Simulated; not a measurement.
Input of a run:

input.yaml

```yaml
crystal:
  lattice:
    - [0.0, 2.325, 2.325]
    - [2.325, 0.0, 2.325]
    - [2.325, 2.325, 0.0]
  atoms:
    - { symbol: Zr, position: [0.0, 0.0, 0.0] }
    - { symbol: B, position: [0.5, 0.5, 0.5] }
hamiltonian:
  xc: pbe
  pseudopotentials: { kind: paw }
  dispersion: d3bj
kpoints:
  mp_grid: { grid: [10, 10, 10] }
scf:
  occupations: { method: fermi_dirac, width: 0.05 }
output:
  forces: true
  stress: true
  eigenvalues: true
relax:
  f_tol: 0.01
  max_steps: 40
  cell: { stress_tol: 0.05 }
```

Potentials or basis: built-in PAW.

Run with:

```bash
$ dft run input.yaml --threads 2 --pin off --max-ram 5632MiB --backend cpu --events-out ev --progress --plain --runs-dir out
```

Task: What does it give for the relaxed cell?

Result: a = 3.436 Å, b = 3.436 Å, c = 3.436 Å, α = 60.00°, β = 60.00°, γ = 60.00°.

Task: What does it give for the space group after relaxing (to 0.05 Å)?

Result: Fm-3m (No. 225).

Task: Estimate the relaxed volume.

Result: 14.35 Å³/atom.

Step by step:
```csv
step,energy change (eV),largest force (eV/Å),volume (Å³)
1,0.0000,0.0000,25.14
2,-0.2799,0.0000,28.99
3,-0.2818,0.0000,28.73
4,-0.2819,0.0000,28.67
5,-0.2852,0.0000,28.67
6,-0.2852,0.0000,28.69
7,-0.2852,0.0000,28.69
```

Caveat: the plane-wave basis is chosen anew once the cell has moved, so the energies of steps on either side of that aren't comparable; the volume moved by +14 % from the deposited cell, more than functionals usually miss; pairwise dispersion overbinds metals, which lowers pressure and volume. Zero-point motion and thermal expansion aren't in these numbers.

Cost: the PBE+D3(BJ) cell relaxation behind this (2 atoms in its input) took 3.5 s on 2 threads of Intel Xeon Platinum 8488C (Sapphire Rapids), with a peak memory of 0.38 GiB. The host was shared, and the program was a development build.
